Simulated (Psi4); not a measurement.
**InHCl2 (SMILES [Cl][InH][Cl]): MN15/def2-TZVP (core potential, sweep point 6)**

What is the vertical ionisation energy of InHCl2 at MN15/def2-TZVP (core potential, sweep point 6)? Input form: a Python script.

The calculation is run with Psi4 1.11.

4 further runs of the same task are left out: 4 set aside as unsound or not needed.

## 1. The molecule

InHCl2 has 4 atoms, charge 0, and is taken as a singlet. SMILES: `[Cl][InH][Cl]`. The coordinates come from a PBE0-D4/def2-TZVP relaxation.

Bond lengths: Cl1–In2 2.312 Å, In2–Cl3 2.312 Å, In2–H4 1.694 Å. Angles: Cl1–In2–Cl3 111.9°, Cl1–In2–H4 124.1°, Cl3–In2–H4 124.1°.

## 2. A single-point energy at MN15/def2-TZVP (core potential, sweep point 6)

job.py

```python
import psi4

psi4.set_memory(1600000000)
psi4.set_num_threads(1)
psi4.core.set_output_file('psi4.out', False)

molecule = psi4.geometry("""
Cl    -1.807300     0.708800    -0.992600
In     0.149700     0.132200     0.095600
Cl     0.538000    -2.146000     0.019800
H      1.175200     1.244600     0.856900
symmetry c1
""")

psi4.set_options(dict(puream=True, scf_type='pk', dft_radial_points=99, dft_spherical_points=590))

e, wfn = psi4.energy('mn15/def2-TZVP', return_wfn=True)
print(f'mn15/def2-TZVP energy: {e:.10f} Eh')
```

Started as:

```sh
$ python job.py
```

psi4.out:

```text
[...]
    !!!  WARNING: ECP capability is in beta. Please check occupations closely.  !!!
[...]
  Running in c1 symmetry.
[...]
  Nuclear repulsion =  214.953731184277160
[...]
  Multiplicity = 1
[...]
  Nalpha       = 28
  Nbeta        = 28
[...]
    Number of basis functions: 130
[...]
   @RKS iter   1: -1110.52157761545936   -1.00608e+00   5.03619e-03 DIIS/ADIIS
[...]
   @RKS iter   8: -1110.65156044843297   -2.55479e-08   3.68991e-07 DIIS
[...]
    Orbital Energies [Eh]
    ---------------------
    Doubly Occupied:
       1A   -100.332724     2A   -100.332716     3A     -9.155630
       4A     -9.155613     5A     -7.172853     6A     -7.172848
       7A     -7.166366     8A     -7.166361     9A     -7.164992
      10A     -7.164984    11A     -4.588372    12A     -3.075539
      13A     -3.063734    14A     -3.061123    15A     -0.884918
      16A     -0.883724    17A     -0.863718    18A     -0.862897
      19A     -0.861271    20A     -0.821739    21A     -0.801960
      22A     -0.500802    23A     -0.404056    24A     -0.397925
      25A     -0.377739    26A     -0.363021    27A     -0.357002
      28A     -0.355455
[...]
  @RKS Final Energy: -1110.65156044843297
   => Energetics <=
    Nuclear Repulsion Energy =            214.9537311842771601
    One-Electron Energy =               -2035.4568132460021843
    Two-Electron Energy =                 751.5573902181002950
    DFT Exchange-Correlation Energy =     -41.7058686048082947
    Empirical Dispersion Energy =           0.0000000000000000
    VV10 Nonlocal Energy =                  0.0000000000000000
    Total Energy =                      -1110.6515604484332016
[...]
 Multipole Moments:
 ------------------------------------------------------------------------------------
     Multipole            Electronic (a.u.)      Nuclear  (a.u.)        Total (a.u.)
 ------------------------------------------------------------------------------------
 L = 1.  Multiply by 2.5417464519 to convert [e a0] to [Debye]
 Dipole X            :         18.4328760          -17.8102192            0.6226568
 Dipole Y            :         19.9945829          -19.3190719            0.6755110
 Dipole Z            :         13.6768915          -13.2149844            0.4619071
 Magnitude           :                                                    1.0282873
[...]
```

The script printed:

```text
mn15/def2-TZVP energy: -1110.6515604484 Eh
```

Run time: 19 s. Hardware: 1 thread of Intel Xeon 6975P-C (Granite Rapids), shared host; peak memory 0.91 GiB.

## 3. The doublet cation at the same level

cl2hin.py

```python
import psi4

psi4.set_memory(1600000000)
psi4.set_num_threads(1)
psi4.set_output_file('output.dat', False)

molecule = psi4.geometry("""
1 2
Cl    -1.807300     0.708800    -0.992600
In     0.149700     0.132200     0.095600
Cl     0.538000    -2.146000     0.019800
H      1.175200     1.244600     0.856900
symmetry c1
""")

options = {'basis': 'def2-TZVP', 'reference': 'uks', 'puream': True, 'scf_type': 'pk', 'dft_radial_points': 99, 'dft_spherical_points': 590, 'maxiter': 150}
psi4.set_options(options)

energy_value = psi4.energy('MN15')
print('E =', round(energy_value, 9))
```

Started as:

```sh
$ python cl2hin.py
```

output.dat:

```text
[...]
    !!!  WARNING: ECP capability is in beta. Please check occupations closely.  !!!
[...]
  Running in c1 symmetry.
[...]
  Nuclear repulsion =  214.953731184277160
[...]
  Multiplicity = 2
[...]
  Nalpha       = 28
  Nbeta        = 27
[...]
    Number of basis functions: 130
[...]
   @UKS iter   1: -1110.16866910927888   -6.53175e-01   4.07861e-03 ADIIS/DIIS
[...]
   @UKS iter  15: -1110.23843772052032   -1.41833e-07   7.11839e-07 DIIS
[...]
   @S^2 Observed:                7.602866922E-01
[...]
    Orbital Energies [Eh]
    ---------------------
    Alpha Occupied:
       1A   -100.588199     2A   -100.588146     3A     -9.408786
       4A     -9.408731     5A     -7.428719     6A     -7.428668
       7A     -7.419771     8A     -7.419712     9A     -7.415425
      10A     -7.415375    11A     -4.815751    12A     -3.300462
      13A     -3.291753    14A     -3.289925    15A     -1.118721
      16A     -1.115279    17A     -1.091632    18A     -1.088382
      19A     -1.086841    20A     -1.056816    21A     -1.039059
      22A     -0.727865    23A     -0.636487    24A     -0.635953
      25A     -0.606877    26A     -0.598513    27A     -0.595569
      28A     -0.594753
    Alpha Virtual:
[...]
  @UKS Final Energy: -1110.23843772052032
   => Energetics <=
    Nuclear Repulsion Energy =            214.9537311842771601
    One-Electron Energy =               -2022.1672951591633591
    Two-Electron Energy =                 738.4830513130223153
    DFT Exchange-Correlation Energy =     -41.5079250586563546
    Empirical Dispersion Energy =           0.0000000000000000
    VV10 Nonlocal Energy =                  0.0000000000000000
    Total Energy =                      -1110.2384377205203236
[...]
 Multipole Moments:
 ------------------------------------------------------------------------------------
     Multipole            Electronic (a.u.)      Nuclear  (a.u.)        Total (a.u.)
 ------------------------------------------------------------------------------------
 L = 1.  Multiply by 2.5417464519 to convert [e a0] to [Debye]
 Dipole X            :         18.2327515          -17.8102192            0.4225323
 Dipole Y            :         19.7777252          -19.3190719            0.4586533
 Dipole Z            :         13.5282509          -13.2149844            0.3132665
 Magnitude           :                                                    0.6978770
[...]
```

Standard output:

```text
E = -1110.238437721
```

Run time: 35 s. Hardware: 1 thread of Intel Xeon 6975P-C (Granite Rapids), shared host; peak memory 0.9 GiB.

## 4. Outcome

At MN15/def2-TZVP (core potential, sweep point 6):

| quantity | value |
| --- | --- |
| singlet InHCl2: total energy | -1110.65156 Eh |
| singlet InHCl2: dipole moment | 2.61 D |
| singlet InHCl2: HOMO energy | -9.67 eV |
| singlet InHCl2: LUMO energy | -1.55 eV |
| singlet InHCl2: HOMO–LUMO gap | 8.12 eV |
| doublet cation: total energy | -1110.23844 Eh |
| doublet cation: HOMO energy (highest over α and β) | -15.00 eV |
| doublet cation: LUMO energy (lowest over α and β) | -12.80 eV |
| doublet cation: ⟨S²⟩ | 0.760 |
| vertical ionisation energy (to the doublet cation) | 11.242 eV |

Removing an electron at fixed nuclei costs 11.24 eV (259 kcal/mol). −ε(HOMO) before ionisation, 9.67 eV, is 1.57 eV below this ionisation energy.
